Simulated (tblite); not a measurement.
# doublet C2H4O2Si+: levels of theory compared

Wanted: a comparison of 3 runs (GFN2-xTB, GFN1-xTB, IPEA1-xTB) of doublet C2H4O2Si+. 

The calculation is run with tblite 0.8.0.

## 1. The structure to begin with

The species is C2H4O2Si+ (9 atoms), meant as a doublet with charge +1. As SMILES of the parent species, `C=C1O[SiH2]O1`. The coordinates come from a PBE0-D4/def2-TZVP relaxation. That shape belongs to the parent species and isn't relaxed for this state.

Bond lengths: C1–C2 1.319 Å, C2–O3 1.381 Å, O3–Si4 1.676 Å, C2–O5 1.381 Å, Si4–O5 1.676 Å, C1–H6 1.079 Å, C1–H7 1.079 Å, Si4–H8 1.478 Å, Si4–H9 1.478 Å. Some angles: C1–C2–O3 128.1°, C1–C2–O5 128.1°, O3–C2–O5 103.9°, C2–O3–Si4 87.6°, O3–Si4–O5 80.9°, C2–O5–Si4 87.6°, C2–C1–H6 119.7°, C2–C1–H7 119.7°, O3–Si4–H8 115.3°, O3–Si4–H9 115.3°.

## 2. Energy and gradient at GFN2-xTB (run 1)

File calc.py:

```python
# GFN2-xTB energy and gradient
import json
import numpy as np
from tblite.interface import Calculator

symbols = ["C", "C", "O", "Si", "O", "H", "H", "H", "H"]
numbers = np.array([6, 6, 8, 14, 8, 1, 1, 1, 1])
positions = np.array([
    [0.527300, 1.358500, -1.129600],
    [0.157300, 0.383100, -0.322900],
    [-0.585200, 0.473600, 0.838200],
    [-0.440000, -1.190500, 0.978300],
    [0.421700, -0.967300, -0.442100],
    [0.243100, 2.374800, -0.904500],
    [1.111300, 1.132600, -2.008400],
    [-1.701100, -1.949600, 0.840800],
    [0.354100, -1.661500, 2.132900],
]) / 0.52917721  # angstrom to bohr

calc = Calculator("GFN2-xTB", numbers, positions, charge=1, uhf=1)
calc.set("verbosity", 0)
calc.set("accuracy", 0.1)
calc.add("spin-polarization", 1.0)
wfn = calc.singlepoint()

print(f"Total energy: {wfn.get('energy'):.8f} Eh")
eps = np.atleast_2d(wfn.get("orbital-energies")) * 27.211386
occ = np.atleast_2d(wfn.get("orbital-occupations"))
filled = occ.sum(axis=0) if eps.shape[0] == 1 else occ[0]
homo = np.nonzero(filled > 0.5)[0].max()
print(f"HOMO {eps[0, homo]:.4f} eV")
if homo + 1 < eps.shape[1]:
    print(f"LUMO {eps[0, homo + 1]:.4f} eV, gap {eps[0, homo + 1] - eps[0, homo]:.4f} eV")
mu = wfn.get("dipole") * 2.541746
print(f"Dipole moment: {np.linalg.norm(mu):.4f} D, components " + " ".join(f"{c:.4f}" for c in mu))
q = wfn.get("charges")
g = wfn.get("gradient")
print("atom     charge      dE/dx        dE/dy        dE/dz   (Eh/bohr)")
for i, s in enumerate(symbols):
    print(f"{s:<2}{i + 1:<3} {q[i]:9.4f} {g[i, 0]:12.7f} {g[i, 1]:12.7f} {g[i, 2]:12.7f}")
print(f"gradient norm {np.linalg.norm(g):.6f} Eh/bohr")
out = {k: np.asarray(wfn.get(k)).tolist() for k in ("energy", "gradient", "charges", "dipole", "orbital-energies", "orbital-occupations")}
out.update(symbols=symbols, positions=(positions * 0.529177210903).tolist())
json.dump(out, open("results.json", "w"))
```

Run with:

```bash
$ python calc.py
```

What it wrote:

```text
Total energy: -15.71982804 Eh
HOMO -17.4677 eV
LUMO -12.1699 eV, gap 5.2977 eV
Dipole moment: 2.1146 D, components -0.5468 -1.5888 1.2839
atom     charge      dE/dx        dE/dy        dE/dz   (Eh/bohr)
C 1     -0.0502   -0.0096813   -0.0254822    0.0210928
C 2      0.3140    0.0202145    0.0532837   -0.0440603
O 3     -0.2656   -0.0217138    0.0002766    0.0344925
Si4      0.6878    0.0115162    0.0303529   -0.0251064
O 5     -0.2656    0.0065677   -0.0402075   -0.0014669
H 6      0.1842   -0.0004948   -0.0019705    0.0012255
H 7      0.1842   -0.0008109   -0.0015016    0.0016250
H 8      0.1057   -0.0055302   -0.0077583    0.0043812
H 9      0.1057   -0.0000674   -0.0069931    0.0078166
gradient norm 0.107776 Eh/bohr
```

It took 0.41 s on 1 thread of Intel Xeon at 2.50GHz (Skylake/Cascade Lake), shared host.

## 3. Energy and gradient at GFN1-xTB (run 2)

File script.py:

```python
"""GFN1-xTB energy and gradient"""
import json
import numpy as np
from tblite.interface import Calculator

symbols = ["C", "C", "O", "Si", "O", "H", "H", "H", "H"]
numbers = np.array([6, 6, 8, 14, 8, 1, 1, 1, 1])
positions = np.array([
    [0.527300, 1.358500, -1.129600],
    [0.157300, 0.383100, -0.322900],
    [-0.585200, 0.473600, 0.838200],
    [-0.440000, -1.190500, 0.978300],
    [0.421700, -0.967300, -0.442100],
    [0.243100, 2.374800, -0.904500],
    [1.111300, 1.132600, -2.008400],
    [-1.701100, -1.949600, 0.840800],
    [0.354100, -1.661500, 2.132900],
]) / 0.52917721  # angstrom to bohr

xtb = Calculator("GFN1-xTB", numbers, positions, charge=1, uhf=1)
xtb.set("verbosity", 0)
xtb.set("accuracy", 0.1)
sp = xtb.singlepoint()

print(f"E(total): {sp.get('energy') * 627.5095:.8f} kcal/mol")
eps = np.atleast_2d(sp.get("orbital-energies")) * 27.211386
occ = np.atleast_2d(sp.get("orbital-occupations"))
filled = occ.sum(axis=0) if eps.shape[0] == 1 else occ[0]
homo = np.nonzero(filled > 0.5)[0].max()
print("  MO   occupation   energy/eV")
for i in range(max(0, homo - 4), min(eps.shape[1], homo + 5)):
    print(f"{i + 1:4d} {filled[i]:10.4f} {eps[0, i]:12.4f}")
mu = sp.get("dipole") * 2.541746
print(f"Dipole moment: {np.linalg.norm(mu):.4f} D, components " + " ".join(f"{c:.4f}" for c in mu))
q = sp.get("charges")
g = sp.get("gradient")
print("atom     charge      dE/dx        dE/dy        dE/dz   (Eh/bohr)")
for i, s in enumerate(symbols):
    print(f"{s:<2}{i + 1:<3} {q[i]:9.4f} {g[i, 0]:12.7f} {g[i, 1]:12.7f} {g[i, 2]:12.7f}")
print(f"gradient norm {np.linalg.norm(g):.6f} Eh/bohr")
out = {k: np.asarray(sp.get(k)).tolist() for k in ("energy", "gradient", "charges", "dipole", "orbital-energies", "orbital-occupations")}
out.update(symbols=symbols, positions=(positions * 0.529177210903).tolist())
json.dump(out, open("results.json", "w"))
```

Run with:

```bash
$ python script.py
```

What it wrote:

```text
E(total): -10781.46266502 kcal/mol
  MO   occupation   energy/eV
  10     2.0000     -20.2553
  11     2.0000     -19.7657
  12     2.0000     -19.7313
  13     1.9999     -18.3916
  14     1.0001     -17.8985
  15     0.0000     -12.4084
  16     0.0000     -11.5305
  17     0.0000     -10.3823
  18     0.0000      -8.8045
Dipole moment: 1.8892 D, components -0.4835 -1.4220 1.1460
atom     charge      dE/dx        dE/dy        dE/dz   (Eh/bohr)
C 1      0.0266   -0.0110372   -0.0290576    0.0240510
C 2      0.5460    0.0253076    0.0667047   -0.0551589
O 3     -0.3607   -0.0086432   -0.0195110    0.0181137
Si4      0.6749    0.0079624    0.0209865   -0.0173603
O 5     -0.3607   -0.0070363   -0.0218229    0.0160715
H 6      0.1323   -0.0004500   -0.0020808    0.0011784
H 7      0.1323   -0.0008782   -0.0014510    0.0017205
H 8      0.1047   -0.0078400   -0.0076166    0.0024053
H 9      0.1047    0.0026149   -0.0061513    0.0089788
gradient norm 0.110960 Eh/bohr
```

Wall time 0.36 s (1 thread of Intel Xeon at 2.50GHz (Skylake/Cascade Lake), shared host).

## 4. Energy and forces at IPEA1-xTB (run 3)

File xtb_job.py:

```python
import json
import numpy as np
from tblite.interface import Calculator

symbols = ["C", "C", "O", "Si", "O", "H", "H", "H", "H"]
numbers = np.array([6, 6, 8, 14, 8, 1, 1, 1, 1])
positions = np.array([
    [0.527300, 1.358500, -1.129600],
    [0.157300, 0.383100, -0.322900],
    [-0.585200, 0.473600, 0.838200],
    [-0.440000, -1.190500, 0.978300],
    [0.421700, -0.967300, -0.442100],
    [0.243100, 2.374800, -0.904500],
    [1.111300, 1.132600, -2.008400],
    [-1.701100, -1.949600, 0.840800],
    [0.354100, -1.661500, 2.132900],
]) / 0.529177210903  # angstrom to bohr

calculator = Calculator("IPEA1-xTB", numbers, positions, charge=1, uhf=1)
calculator.set("accuracy", 0.1)
calculator.add("spin-polarization", 1.0)
result = calculator.singlepoint()

print(f"total energy: {result.get('energy') * 27.211386:.8f} eV")
eps = np.atleast_2d(result.get("orbital-energies")) * 27.211386
occ = np.atleast_2d(result.get("orbital-occupations"))
filled = occ.sum(axis=0) if eps.shape[0] == 1 else occ[0]
homo = np.nonzero(filled > 0.5)[0].max()
print(f"HOMO {eps[0, homo]:.4f} eV")
if homo + 1 < eps.shape[1]:
    print(f"LUMO {eps[0, homo + 1]:.4f} eV, gap {eps[0, homo + 1] - eps[0, homo]:.4f} eV")
mu = result.get("dipole") * 2.541746
print(f"|mu|: {np.linalg.norm(mu):.4f} D, components " + " ".join(f"{c:.4f}" for c in mu))
q = result.get("charges")
g = result.get("gradient")
print("atom     charge      dE/dx        dE/dy        dE/dz   (Eh/bohr)")
for i, s in enumerate(symbols):
    print(f"{s:<2}{i + 1:<3} {q[i]:9.4f} {g[i, 0]:12.7f} {g[i, 1]:12.7f} {g[i, 2]:12.7f}")
print(f"gradient norm {np.linalg.norm(g):.6f} Eh/bohr")
out = {k: np.asarray(result.get(k)).tolist() for k in ("energy", "gradient", "charges", "dipole", "orbital-energies", "orbital-occupations")}
out.update(symbols=symbols, positions=(positions * 0.529177210903).tolist())
json.dump(out, open("results.json", "w"))
```

Run with:

```bash
$ python xtb_job.py
```

What it wrote:

```text
------------------------------------------------------------
  cycle        total energy    energy error   density error
------------------------------------------------------------
      1     -17.50899778162  -1.7699279E+01   4.1146111E-01
      2     -17.62990467432  -1.2090689E-01   2.5713301E-01
      3     -17.71895290051  -8.9048226E-02   2.2937868E-01
      4     -17.93797749764  -2.1902460E-01   9.9658368E-02
      5     -17.99463886749  -5.6661370E-02   6.5095578E-02
      6     -17.99232592529   2.3129422E-03   6.7715143E-02
      7     -18.01322222705  -2.0896302E-02   1.8397804E-02
      8     -18.01491316735  -1.6909403E-03   1.6097583E-02
      9     -18.01644427754  -1.5311102E-03   3.3600134E-03
     10     -18.01650026014  -5.5982598E-05   1.3197544E-03
     11     -18.01649791839   2.3417479E-06   1.2926788E-03
     12     -18.01650634589  -8.4275062E-06   3.2502714E-04
     13     -18.01650651977  -1.7387189E-07   2.3839326E-04
     14     -18.01650681500  -2.9523355E-07   9.2728369E-06
     15     -18.01650680718   7.8181763E-09   4.2955020E-05
     16     -18.01650681509  -7.9053066E-09   3.8985715E-06
     17     -18.01650681502   6.6066264E-11   4.5697296E-06
     18     -18.01650681512  -9.6090247E-11   1.8744601E-06
------------------------------------------------------------

 total:                                   0.026 sec
total energy: -490.25412132 eV
HOMO -16.9461 eV
LUMO -11.6722 eV, gap 5.2739 eV
|mu|: 0.0651 D, components 0.0364 -0.0522 0.0133
atom     charge      dE/dx        dE/dy        dE/dz   (Eh/bohr)
C 1      0.0627   -0.0145696   -0.0383576    0.0317482
C 2      0.2612    0.0359463    0.0947385   -0.0783395
O 3     -0.1705   -0.0129584   -0.0179637    0.0246342
Si4      0.5194    0.0056748    0.0149634   -0.0123806
O 5     -0.1705   -0.0049970   -0.0293704    0.0145127
H 6      0.1596   -0.0011053   -0.0016923    0.0021342
H 7      0.1596   -0.0004889   -0.0025515    0.0013467
H 8      0.0892   -0.0151483   -0.0114810    0.0010065
H 9      0.0892    0.0076464   -0.0082855    0.0153376
gradient norm 0.149810 Eh/bohr
```

It took 0.29 s on 1 thread of Intel Xeon at 2.50GHz (Skylake/Cascade Lake), shared host.

## 5. Overview of the runs

```tsv
run	level	spin polarization	energy (Eh)	HOMO energy (eV)	LUMO energy (eV)	largest force (eV/Å)	wall time
1	GFN2-xTB	1	-15.719828	-17.47	-12.17	3.704	0.41 s
2	GFN1-xTB	–	-17.181354	-17.90	-12.41	4.637	0.36 s
3	IPEA1-xTB	1	-18.016507	-16.95	-11.67	6.586	0.29 s
```

## 6. Results

```
                       quantity         value
            run 3: total energy  -18.01651 Eh
    run 3: HOMO energy (α spin)     -16.95 eV
    run 3: LUMO energy (α spin)     -11.67 eV
run 3: largest force on an atom    6.586 eV/Å
```

All runs together took 1.1 s, the longest 0.41 s.
